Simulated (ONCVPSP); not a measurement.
# Pseudopotential generation for silicon: ONCV, PBEsol

Do these settings give a usable potential? It is generated, then checked for transferability, scattering, ghosts and hardness.

Program: ONCVPSP 4.0.1.1 (patched build). Reference atom: PBEsol, scalar-relativistic, spherical and spin-unpolarised. All values are calculated.

### 1 Settings

The settings as typed:

```
element                 : silicon (Si, Z = 14)
type                    : optimised norm-conserving Vanderbilt (ONCV)
frozen core             : [He]
valence charge          : 12
reference configuration : 2s2 2p6 3s2 3p2
partial waves           : 2s+3s: rc 0.75 bohr, ncon 5, nbas 9, qcut 18.8 1/bohr, 2 projectors; 2p+3p: rc 1.10 bohr, ncon 4, nbas 8, qcut 15.2 1/bohr, 2 projectors
local potential         : polynomial inside 0.60 bohr (lpopt 5, dvloc0 0 Ha)
core correction         : Teter function, fcfact 3.5, rcfact 1.35
```

The nodes and maxima of the atom's own shells, from an earlier all-electron run, set the scale for the radii.

All-electron outer shells of the reference configuration (PBEsol, scalar-relativistic, ld1.x):

```
shell  level (eV)  outermost node (bohr)  outermost maximum (bohr)
   1s    -1782.33                      –                      0.07
   2s     -139.13                   0.15                      0.45
   2p      -95.42                      –                      0.39
   3s      -10.77                   0.72                      1.80
   3p       -4.06                   0.72                      2.17
```

### 2 Generation

The input, Si.dat:

```
# ATOM AND REFERENCE CONFIGURATION
# atsym  z   nc   nv     iexc    psfile
  Si 14.00    1    4  -116133      upf
#
#   n    l    f
    1    0    2.00
    2    0    2.00
    2    1    6.00
    3    0    2.00
    3    1    2.00
#
# PSEUDOPOTENTIAL AND OPTIMIZATION
# lmax
    1
#
#   l,   rc,      ep,       ncon, nbas, qcut
    0    0.75    0.00    5    9   18.80
    1    1.10    0.00    4    8   15.20
#
# LOCAL POTENTIAL
# lloc, lpopt,  rc(5),   dvloc0
    4    5    0.60    0.00
#
# VANDERBILT-KLEINMAN-BYLANDER PROJECTORs
# l, nproj, debl
    0    2    1.50
    1    2    4.00
#
# MODEL CORE CHARGE
# icmod, fcfact, rcfact
    3    3.50    1.35
#
# LOG DERIVATIVE ANALYSIS
# epsh1, epsh2, depsh
   -7.00    5.00    0.04
#
# OUTPUT GRID
# rlmax, drl
    6.00    0.01
#
# TEST CONFIGURATIONS
# ncnf
    4
# nvcnf
#   n    l    f
    4
    2    0    2.00
    2    1    6.00
    3    0    2.00
    3    1    1.00
#
    4
    2    0    2.00
    2    1    6.00
    3    0    2.00
    3    1    0.00
#
    4
    2    0    2.00
    2    1    6.00
    3    0    1.00
    3    1    0.00
#
    4
    2    0    2.00
    2    1    6.00
    3    0    1.00
    3    1    3.00
#
```

On the command line:

```
$ oncvpsp.x < Si.dat > Si.out
```

What the program wrote to Si.out (without the consistency checks and plot data):

```text
ONCVPSP  (Optimized Norm-Conservinng Vanderbilt PSeudopotential)
scalar-relativistic version 4.0.1.1, modified

#   n    l    f        energy (Ha)
    1    0    2.00    -6.5499530E+01
    2    0    2.00    -5.1128559E+00
    2    1    6.00    -3.5067963E+00
    3    0    2.00    -3.9574212E-01
    3    1    2.00    -1.4909905E-01

Reference configufation results
  iterations    28
  all-electron total energy (Ha)   -2.89298588D+02

Begin loop to  construct optimized pseudo wave functions
and semi-local pseudopoentials for all angular momenta

Calculating optimized projector #   1

 for l=   0

    Fraction of norm inside rc  0.797900
    Optimizing pswf for qcut=  18.79 a_B^-1,  ecut= 176.46 Ha
    Residual kinetic energy error=  1.25D-06 Ha

    Energy error per electron        Cutoff
         Ha          eV             Ha
         0.01000     0.27211       90.36
         0.00100     0.02721      119.65
         0.00010     0.00272      142.42
         0.00001     0.00027      160.09

Calculating optimized projector #   2

 for l=   0

    Fraction of norm inside rc  0.035082
    Optimizing pswf for qcut=  18.79 a_B^-1,  ecut= 176.46 Ha
    Residual kinetic energy error=  2.70D-07 Ha

    Energy error per electron        Cutoff
         Ha          eV             Ha
         0.01000     0.27211       53.31
         0.00100     0.02721       94.58
         0.00010     0.00272      124.01
         0.00001     0.00027      147.14

Calculating optimized projector #   1

 for l=   1

    Fraction of norm inside rc  0.958624
    Optimizing pswf for qcut=  15.21 a_B^-1,  ecut= 115.60 Ha
    Residual kinetic energy error=  5.07D-08 Ha

    Energy error per electron        Cutoff
         Ha          eV             Ha
         0.01000     0.27211       66.34
         0.00100     0.02721       79.74
         0.00010     0.00272       90.96
         0.00001     0.00027       99.68

Calculating optimized projector #   2

 for l=   1

    Fraction of norm inside rc  0.036236
    Optimizing pswf for qcut=  15.21 a_B^-1,  ecut= 115.60 Ha
    Residual kinetic energy error=  6.73D-08 Ha

    Energy error per electron        Cutoff
         Ha          eV             Ha
         0.01000     0.27211       51.39
         0.00100     0.02721       69.97
         0.00010     0.00272       85.04
         0.00001     0.00027       97.00

Construct Vanderbilt / Kleinmman-Bylander projectors

B matrix Hermiticity error, ll=   0
   1   2    5.4071E-04

  Orthonormal projector coefficients  2.7042E+01  2.6685E+00

B matrix Hermiticity error, ll=   1
   1   2    2.3851E-04

  Orthonormal projector coefficients -8.4222E+00 -3.3750E+00

Model core correction analysis
  based on d2Exc/dn_idn_j

d2excae - all-electron derivatives

   -8.280861D-02   -7.544122D-02   -4.800595D-03   -2.404079D-03
   -7.544237D-02   -8.228407D-02   -5.227017D-03   -3.240764D-03
   -4.800479D-03   -5.226923D-03   -3.665995D-02   -2.823324D-02
   -2.404175D-03   -3.240918D-03   -2.823480D-02   -2.737743D-02

d2excps - pseudofunction derivatives with no core correction

   -8.110935D-02   -7.938597D-02   -5.007592D-03   -2.845902D-03
   -7.938647D-02   -8.024751D-02   -5.297572D-03   -3.109781D-03
   -5.007452D-03   -5.297472D-03   -3.667219D-02   -2.825163D-02
   -2.846052D-03   -3.109937D-03   -2.825319D-02   -2.737198D-02

rms 2nd derivative error    1.554696E-03

rmatch, rhocmatch    0.2003   88.1201

Teter function model core charge with specified parameters

d2excps - pseudofunction derivatives with core correction

   -7.784994D-02   -7.830617D-02   -4.722363D-03   -2.780455D-03
   -7.830598D-02   -7.960827D-02   -5.205336D-03   -3.073005D-03
   -4.722210D-03   -5.205243D-03   -3.664722D-02   -2.824603D-02
   -2.780568D-03   -3.073167D-03   -2.824759D-02   -2.736986D-02

rms 2nd derivative error    1.741227E-03

Pseudoatom total energy  -99.012085

Diagnostic tests using Vanderbilt-Kleinman-Bylander pseudopotentials
  1 or more projectors used as specified by nproj input data

   l    rcore       rmatch      e in        delta e   norm test  slope test

   0   0.7514185   0.7742332  -5.1128559  -0.0000013   1.0001797   1.0002189
   0   0.7514185   0.7742332  -0.3957421   0.0000234   1.0001996   1.0001157

   1   1.1019266   1.1353834  -3.5067963  -0.0000036   1.0001701   1.0001698
   1   1.1019266   1.1353834  -0.1490990   0.0000088   1.0000563   1.0000493

 Testing for bound ghosts
   n   l    E NL Schr. Eq   E Basis Diag.   E Cutoff

   1   0       -5.112857       -5.112081    617.73
   2   0       -0.395719        0.483056    617.73

   2   1       -3.506800       -3.506788    250.37
   3   1       -0.149090        0.102312    250.37

 Testing for highly-localized positive-energy ghosts
       l    <radius>/rc     E Basis Diag.   E Cutoff

Test configuration 0

   n   l     f        eae           eps        diff
   1   0  2.0000  -65.49952994
   2   0  2.0000   -5.11285586   -5.11285717   -1.31D-06
   2   1  6.0000   -3.50679635   -3.50679999   -3.64D-06
   3   0  2.0000   -0.39574212   -0.39571872    2.34D-05
   3   1  2.0000   -0.14909905   -0.14909026    8.79D-06

    Total energies and differences
      AE_ref= -2.89298588D+02  AE_tst= -2.89298588D+02  dif=  0.00D+00
      PS_ref= -9.90120852D+01  PS_tst= -9.90120852D+01  dif= -1.14D-13
      PSP excitation error=  1.14D-13

Test configuration 1

   n   l     f        eae           eps        diff
   1   0  2.0000  -65.85509005
   2   0  2.0000   -5.46168358   -5.46146454    2.19D-04
   2   1  6.0000   -3.85617563   -3.85531803    8.58D-04
   3   0  2.0000   -0.69776342   -0.69773086    3.26D-05
   3   1  1.0000   -0.42727566   -0.42723165    4.40D-05

    Total energies and differences
      AE_ref= -2.89298588D+02  AE_tst= -2.89015148D+02  dif=  2.83D-01
      PS_ref= -9.90120852D+01  PS_tst= -9.87286531D+01  dif=  2.83D-01
      PSP excitation error=  8.41D-06

Test configuration 2

   n   l     f        eae           eps        diff
   1   0  2.0000  -66.30401442
   2   0  2.0000   -5.89530211   -5.89473937    5.63D-04
   2   1  6.0000   -4.29091652   -4.28836064    2.56D-03
   3   0  2.0000   -1.04697095   -1.04689725    7.37D-05

    Total energies and differences
      AE_ref= -2.89298588D+02  AE_tst= -2.88428498D+02  dif=  8.70D-01
      PS_ref= -9.90120852D+01  PS_tst= -9.81420704D+01  dif=  8.70D-01
      PSP excitation error=  7.59D-05

Test configuration 3

   n   l     f        eae           eps        diff
   1   0  2.0000  -66.88270714
   2   0  2.0000   -6.44913824   -6.44958982   -4.52D-04
   2   1  6.0000   -4.84567748   -4.84258163    3.10D-03
   3   0  1.0000   -1.44638062   -1.44638985   -9.23D-06

    Total energies and differences
      AE_ref= -2.89298588D+02  AE_tst= -2.87182718D+02  dif=  2.12D+00
      PS_ref= -9.90120852D+01  PS_tst= -9.68962903D+01  dif=  2.12D+00
      PSP excitation error=  7.54D-05

Test configuration 4

   n   l     f        eae           eps        diff
   1   0  2.0000  -65.56205181
   2   0  2.0000   -5.17372984   -5.17460288   -8.73D-04
   2   1  6.0000   -3.56720371   -3.56833101   -1.13D-03
   3   0  1.0000   -0.42323957   -0.42322518    1.44D-05
   3   1  3.0000   -0.17070856   -0.17070925   -6.81D-07

    Total energies and differences
      AE_ref= -2.89298588D+02  AE_tst= -2.89048937D+02  dif=  2.50D-01
      PS_ref= -9.90120852D+01  PS_tst= -9.87624427D+01  dif=  2.50D-01
      PSP excitation error=  8.81D-06
```

Run time: 4.9 s. Hardware: 1 thread of Neoverse-N1, shared host.

Partial waves on a coarse radial grid (AE all-electron, PS pseudo):

```csv
r (bohr),2s AE,2s PS,2p AE,2p PS
0.055,-0.6325,0.1705,0.1815,0.0577
0.110,-0.3760,0.3563,0.5063,0.2185
0.165,0.1169,0.5631,0.8127,0.4542
0.220,0.5872,0.7823,1.0467,0.7240
0.275,0.9496,0.9928,1.2008,0.9845
0.330,1.1907,1.1695,1.2836,1.1987
0.385,1.3249,1.2923,1.3093,1.3428
0.440,1.3752,1.3527,1.2928,1.4083
0.495,1.3642,1.3539,1.2465,1.4010
0.550,1.3111,1.3079,1.1807,1.3364
0.605,1.2316,1.2309,1.1032,1.2356
0.660,1.1368,1.1366,1.0197,1.1177
0.715,1.0351,1.0349,0.9343,0.9980
0.770,0.9322,0.9320,0.8499,0.8861
0.825,0.8321,0.8320,0.7685,0.7861
0.880,0.7374,0.7372,0.6915,0.6985
0.935,0.6494,0.6493,0.6195,0.6216
0.990,0.5691,0.5690,0.5531,0.5534
1.045,0.4964,0.4964,0.4922,0.4922
1.100,0.4315,0.4315,0.4370,0.4369
1.155,0.3739,0.3739,0.3871,0.3870
1.210,0.3232,0.3231,0.3422,0.3422
1.265,0.2786,0.2786,0.3021,0.3020
1.320,0.2398,0.2398,0.2663,0.2663
1.375,0.2060,0.2060,0.2345,0.2345
1.430,0.1767,0.1767,0.2063,0.2062
```

Densities times 4π (e/bohr³); a dash where the program caps the true core:

```csv
r (bohr),pseudo valence,true core,model core
0.055,27.58,–,270.3
0.165,71.63,226.1,90.68
0.275,106.3,12.48,7.504
0.385,97.99,0.7237,0.01733
0.495,64.11,0.0436,0.002112
0.605,33.56,0.002751,0.000264
0.715,15.89,0.0001765,2.627e-05
0.825,7.574,1.163e-05,0
0.935,3.887,7.693e-07,0
1.045,2.225,9.339e-08,0
1.155,1.455,0,0
1.265,1.087,0,0
1.375,0.8984,0,0
```

### 3 The configuration tests of the same run

Excitation and ionisation energies from 2s2 2p6 3s2 3p2, with the error of the potential.

| valence configuration | charge | ΔE all-electron (eV) | error AE − PS (meV) |
| --- | --- | --- | --- |
| 2s2 2p6 3s2 3p1 | +1 | 7.713 | +0.2 |
| 2s2 2p6 3s2 3p0 | +2 | 23.676 | +2.1 |
| 2s2 2p6 3s1 3p0 | +3 | 57.576 | +2.1 |
| 2s2 2p6 3s1 3p3 | 0 | 6.793 | +0.2 |

### 4 Scattering by logarithmic derivatives

Taken from the files of the generation run. The phase is arctan(r·R′/R) of the radial function R, unwrapped, with energies in Ha. A pole is an energy at which the radial function vanishes at the test radius. The pseudo phase is shifted by a multiple of π to meet the all-electron one at the reference energy. Levels narrower than the energy grid can be missing from the poles. The last column is the largest difference on the grid between −0.5 and +0.5 Ha.

```tsv
channel	radius (bohr)	reference (Ha)	poles AE	poles PS	window around the reference with phases within 0.05 rad (Ha)	largest difference near zero (rad)
s	0.76	-0.40	-1.40	-1.40	the whole range	0.000
p	1.12	-0.15	-3.05	-3.05	the whole range	0.000
```

Phases (rad) along the scan:

```csv
E (Ha),p AE,p PS,s AE,s PS
-6.96,1.173,1.173,-0.630,-0.630
-6.32,1.121,1.121,-0.881,-0.881
-5.68,1.037,1.037,-1.067,-1.067
-5.04,0.872,0.872,-1.203,-1.203
-4.40,0.376,0.376,-1.304,-1.304
-3.76,-0.970,-0.970,-1.383,-1.383
-3.12,-1.540,-1.540,-1.446,-1.446
-2.48,-1.740,-1.740,-1.499,-1.499
-1.84,-1.867,-1.867,-1.543,-1.543
-1.20,-1.982,-1.982,-1.583,-1.583
-0.56,-2.115,-2.115,-1.618,-1.618
0.08,-2.297,-2.297,-1.651,-1.651
0.72,-2.574,-2.574,-1.682,-1.682
1.36,-2.988,-2.988,-1.713,-1.713
2.00,-3.477,-3.476,-1.744,-1.744
2.64,-3.869,-3.868,-1.775,-1.775
3.28,-4.122,-4.121,-1.808,-1.808
3.92,-4.282,-4.281,-1.843,-1.843
4.56,-4.389,-4.388,-1.882,-1.882
```

### 5 Convergence and ghost test

From the same output: the cutoffs (Ha) at which the residual kinetic energy of the hardest occupied pseudo-wave falls to 1 and 0.1 mHa per electron are 120 Ha and 142 Ha.

The program's own ghost test: no bound ghost flagged; no localised positive-energy state flagged.

Cutoff (Ha) at which the first wave of each channel reaches a given error (Ha per electron):

```csv
error,s,p
1.0e-02,90.4,66.3
3.2e-03,105.9,73.3
1.0e-03,119.7,79.7
3.2e-04,131.7,85.6
1.0e-04,142.4,91.0
3.2e-05,151.8,95.5
1.0e-05,160.1,99.7
```

### 6 Results

| quantity | value |
| --- | --- |
| cutoffs for 1 and 0.1 mHa per electron, occupied waves | 120 Ha and 142 Ha |
| bound ghosts | none found |
| GHOST(+) flags | none at low energy |
| largest test error (AE − PS) | +2.1 meV, for 2s2 2p6 3s2 3p0 |
| largest phase difference near zero energy, channels read | 0.000 rad |
| rms error of d²Exc/dn², without and with the model core | 1.55 and 1.74 mHa |

**Reading.** By total energies transferability is very good: the largest error is 2.1 meV on 23.7 eV, for 2s2 2p6 3s2 3p0. It counts as very hard, with 120 Ha needed at the looser tolerance. At the looser tolerance the 2s wave is the slowest; 3s needs 95 Ha. No bound ghost shows below the valence levels. Near zero energy the phases of the channels with partial waves agree within 0.001 rad. All of this concerns the isolated atom, not yet a solid.
